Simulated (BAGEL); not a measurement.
**C2H6Te (dimethyl telluride), step by step**

We compute energy and forces (RI-MP2/ANO-RCC-MB), then energy and forces (RI-MP2/ANO-RCC-VDZ), then energy and forces (RI-MP2/ANO-RCC-VDZP) of C2H6Te (dimethyl telluride). 

Program for the calculation: BAGEL 1.2.2.

1 further run of the same task is left out (set aside as unsound or not needed).

### Step 1. Starting point

C2H6Te has 9 atoms, charge 0, and is taken as a singlet. SMILES: `C[Te]C`. Geometry: a GFN2-xTB relaxation, a rough one for these elements and not checked as a minimum.

Bond lengths: Te1–C2 2.162 Å, Te1–C6 2.160 Å, C2–H3 1.083 Å, C2–H4 1.082 Å, C2–H5 1.081 Å, C6–H7 1.083 Å, C6–H8 1.082 Å, C6–H9 1.082 Å. Some angles: C2–Te1–C6 92.5°, Te1–C2–H3 110.4°, Te1–C2–H4 110.1°, Te1–C2–H5 108.2°, Te1–C6–H7 110.4°, Te1–C6–H8 109.7°, Te1–C6–H9 108.4°, H3–C2–H4 109.5°, H3–C2–H5 109.2°, H4–C2–H5 109.3°.

### Step 2. Energy and forces at RI-MP2/ANO-RCC-MB (DKH2, density fitting with AutoAux, property dipole) (run 1)

File job.json:

```json
{ "bagel": [

{
  "title": "molecule",
  "basis": "ano-rcc-mb.json",
  "df_basis": "ano-rcc-mb-autoaux.json",
  "angstrom": "true",
  "dkh": "true",
  "geometry": [
    { "atom": "Te", "xyz": [    0.005550,    0.008920,   -1.491420 ] },
    { "atom": "C", "xyz": [    1.559970,   -0.016730,    0.010540 ] },
    { "atom": "H", "xyz": [    1.485120,   -0.911570,    0.615620 ] },
    { "atom": "H", "xyz": [    1.479070,    0.856440,    0.644940 ] },
    { "atom": "H", "xyz": [    2.516550,   -0.005850,   -0.492760 ] },
    { "atom": "C", "xyz": [   -1.561000,    0.018000,   -0.004310 ] },
    { "atom": "H", "xyz": [   -1.501390,    0.913020,    0.602350 ] },
    { "atom": "H", "xyz": [   -1.468990,   -0.855330,    0.628630 ] },
    { "atom": "H", "xyz": [   -2.514880,   -0.006890,   -0.513590 ] }
  ]
},
{
  "title": "force",
  "method": [
    {
      "title": "mp2",
      "ncore": 20
    }
  ]
}

]}
```

The basis set ANO-RCC-MB is read from a file made from the Basis Set Exchange's data (not shown).

Started as:

```
$ BAGEL_NUM_THREADS=1 BAGEL job.json > job.out
```

Output:

```text
* using 1 threads per process

  ===============================================================
  ===============================================================

  *** Geometry ***

  { "atom" : "Te", "xyz" : [      0.010488,      0.016856,     -2.818375 ] },
  { "atom" : "C", "xyz" : [      2.947916,     -0.031615,      0.019918 ] },
  { "atom" : "H", "xyz" : [      2.806470,     -1.722618,      1.163353 ] },
[... 5 lines of this table left out ...]
  { "atom" : "H", "xyz" : [     -4.752434,     -0.013020,     -0.970544 ] },

[... 25 lines left out ...]
    * SCF iteration converged.
[... 1 line left out ...]
    * Permanent dipole moment:
[... 6 lines left out ...]
      MP2 correlation energy:   -0.1282305880
[... 1 line left out ...]
    * Permanent dipole moment: MP2 unrelaxed
[... 11 lines left out ...]
    * Permanent dipole moment: MP2 relaxed
[... 41 lines left out ...]
    * METHOD: FORCE                               27.13

  ===============================================================
```

Wall time 30 s (1 thread of AMD EPYC (Zen 3), shared host); peak memory 0.21 GiB.

### Step 3. Energy and gradient at RI-MP2/ANO-RCC-VDZ (DKH2, density fitting with AutoAux, property dipole) (run 2)

File input.json:

```json
{ "bagel" : [

{
  "title" : "molecule",
  "basis" : "ano-rcc-vdz.json",
  "df_basis" : "ano-rcc-vdz-autoaux.json",
  "angstrom" : true,
  "dkh" : true,
  "geometry" : [
    { "atom" : "Te", "xyz" : [    0.005550,    0.008920,   -1.491420 ] },
    { "atom" : "C", "xyz" : [    1.559970,   -0.016730,    0.010540 ] },
    { "atom" : "H", "xyz" : [    1.485120,   -0.911570,    0.615620 ] },
    { "atom" : "H", "xyz" : [    1.479070,    0.856440,    0.644940 ] },
    { "atom" : "H", "xyz" : [    2.516550,   -0.005850,   -0.492760 ] },
    { "atom" : "C", "xyz" : [   -1.561000,    0.018000,   -0.004310 ] },
    { "atom" : "H", "xyz" : [   -1.501390,    0.913020,    0.602350 ] },
    { "atom" : "H", "xyz" : [   -1.468990,   -0.855330,    0.628630 ] },
    { "atom" : "H", "xyz" : [   -2.514880,   -0.006890,   -0.513590 ] }
  ]
},
{
  "title" : "force",
  "method" : [
    { "title" : "mp2", "ncore" : 20 }
  ]
}

]}
```

The basis set ANO-RCC-VDZ is read from a file made from the Basis Set Exchange's data (not shown).

Started as:

```
$ BAGEL_NUM_THREADS=1 BAGEL input.json > input.out
```

Output:

```text
* using 1 threads per process

  ===============================================================
  ===============================================================

  *** Geometry ***

  { "atom" : "Te", "xyz" : [      0.010488,      0.016856,     -2.818375 ] },
  { "atom" : "C", "xyz" : [      2.947916,     -0.031615,      0.019918 ] },
  { "atom" : "H", "xyz" : [      2.806470,     -1.722618,      1.163353 ] },
[... 5 lines of this table left out ...]
  { "atom" : "H", "xyz" : [     -4.752434,     -0.013020,     -0.970544 ] },

[... 25 lines left out ...]
    * SCF iteration converged.
[... 1 line left out ...]
    * Permanent dipole moment:
[... 6 lines left out ...]
      MP2 correlation energy:   -0.2328125102
[... 1 line left out ...]
    * Permanent dipole moment: MP2 unrelaxed
[... 10 lines left out ...]
    * Permanent dipole moment: MP2 relaxed
[... 41 lines left out ...]
    * METHOD: FORCE                               28.80

  ===============================================================
```

It took 32 s on 1 thread of AMD EPYC (Zen 3), shared host; peak memory 0.29 GiB.

### Step 4. Energy and forces at RI-MP2/ANO-RCC-VDZP (DKH2, density fitting with AutoAux, property dipole) (run 3)

File mp2.json:

```json
{ "bagel": [

{
  "title": "molecule",
  "basis": "ano-rcc-vdzp.json",
  "df_basis": "ano-rcc-vdzp-autoaux.json",
  "angstrom": true,
  "dkh": true,
  "geometry": [
    { "atom": "Te", "xyz": [       0.005550,       0.008920,      -1.491420 ] },
    { "atom": "C", "xyz": [       1.559970,      -0.016730,       0.010540 ] },
    { "atom": "H", "xyz": [       1.485120,      -0.911570,       0.615620 ] },
    { "atom": "H", "xyz": [       1.479070,       0.856440,       0.644940 ] },
    { "atom": "H", "xyz": [       2.516550,      -0.005850,      -0.492760 ] },
    { "atom": "C", "xyz": [      -1.561000,       0.018000,      -0.004310 ] },
    { "atom": "H", "xyz": [      -1.501390,       0.913020,       0.602350 ] },
    { "atom": "H", "xyz": [      -1.468990,      -0.855330,       0.628630 ] },
    { "atom": "H", "xyz": [      -2.514880,      -0.006890,      -0.513590 ] }
  ]
},

{
  "title": "force",
  "method": [
    {
      "title": "mp2",
      "ncore": 20
    }
  ]
}

]}
```

The basis set ANO-RCC-VDZP is read from a file made from the Basis Set Exchange's data (not shown).

Started as:

```
$ BAGEL_NUM_THREADS=1 BAGEL mp2.json > mp2.out
```

Output:

```text
* using 1 threads per process

  ===============================================================
  ===============================================================

  *** Geometry ***

  { "atom" : "Te", "xyz" : [      0.010488,      0.016856,     -2.818375 ] },
  { "atom" : "C", "xyz" : [      2.947916,     -0.031615,      0.019918 ] },
  { "atom" : "H", "xyz" : [      2.806470,     -1.722618,      1.163353 ] },
[... 5 lines of this table left out ...]
  { "atom" : "H", "xyz" : [     -4.752434,     -0.013020,     -0.970544 ] },

[... 25 lines left out ...]
    * SCF iteration converged.
[... 1 line left out ...]
    * Permanent dipole moment:
[... 6 lines left out ...]
      MP2 correlation energy:   -0.7559494704
[... 1 line left out ...]
    * Permanent dipole moment: MP2 unrelaxed
[... 10 lines left out ...]
    * Permanent dipole moment: MP2 relaxed
[... 41 lines left out ...]
    * METHOD: FORCE                               84.40

  ===============================================================
```

Wall time 92 s (1 thread of AMD EPYC (Zen 3), shared host); peak memory 0.63 GiB.

### Step 5. Results

| quantity | value |
| --- | --- |
| run 1, RI-MP2/ANO-RCC-MB: total energy | -6868.47292 Eh |
| run 1, RI-MP2/ANO-RCC-MB: dipole moment (of the density that the program reports) | 1.08 D |
| run 1, RI-MP2/ANO-RCC-MB: correlation energy (20 core orbitals frozen) | -128.2 mEh |
| run 1, RI-MP2/ANO-RCC-MB: largest force on an atom | 2.871 eV/Å |
| run 2, RI-MP2/ANO-RCC-VDZ: total energy | -6868.67391 Eh |
| run 2, RI-MP2/ANO-RCC-VDZ: dipole moment (of the density that the program reports) | 1.18 D |
| run 2, RI-MP2/ANO-RCC-VDZ: correlation energy (20 core orbitals frozen) | -232.8 mEh |
| run 2, RI-MP2/ANO-RCC-VDZ: largest force on an atom | 0.736 eV/Å |
| run 3, RI-MP2/ANO-RCC-VDZP: total energy | -6869.26203 Eh |
| run 3, RI-MP2/ANO-RCC-VDZP: dipole moment (of the density that the program reports) | 1.14 D |
| run 3, RI-MP2/ANO-RCC-VDZP: correlation energy (20 core orbitals frozen) | -755.9 mEh |
| run 3, RI-MP2/ANO-RCC-VDZP: largest force on an atom | 0.476 eV/Å |

In words: The largest force (run 1, RI-MP2/ANO-RCC-MB) is 2.87 eV/Å: the shape isn't a stationary point for this species at this level. The largest force (run 3, RI-MP2/ANO-RCC-VDZP) is 0.48 eV/Å: the shape isn't a stationary point for this species at this level. The largest force (run 2, RI-MP2/ANO-RCC-VDZ) is 0.74 eV/Å: the shape isn't a stationary point for this species at this level.
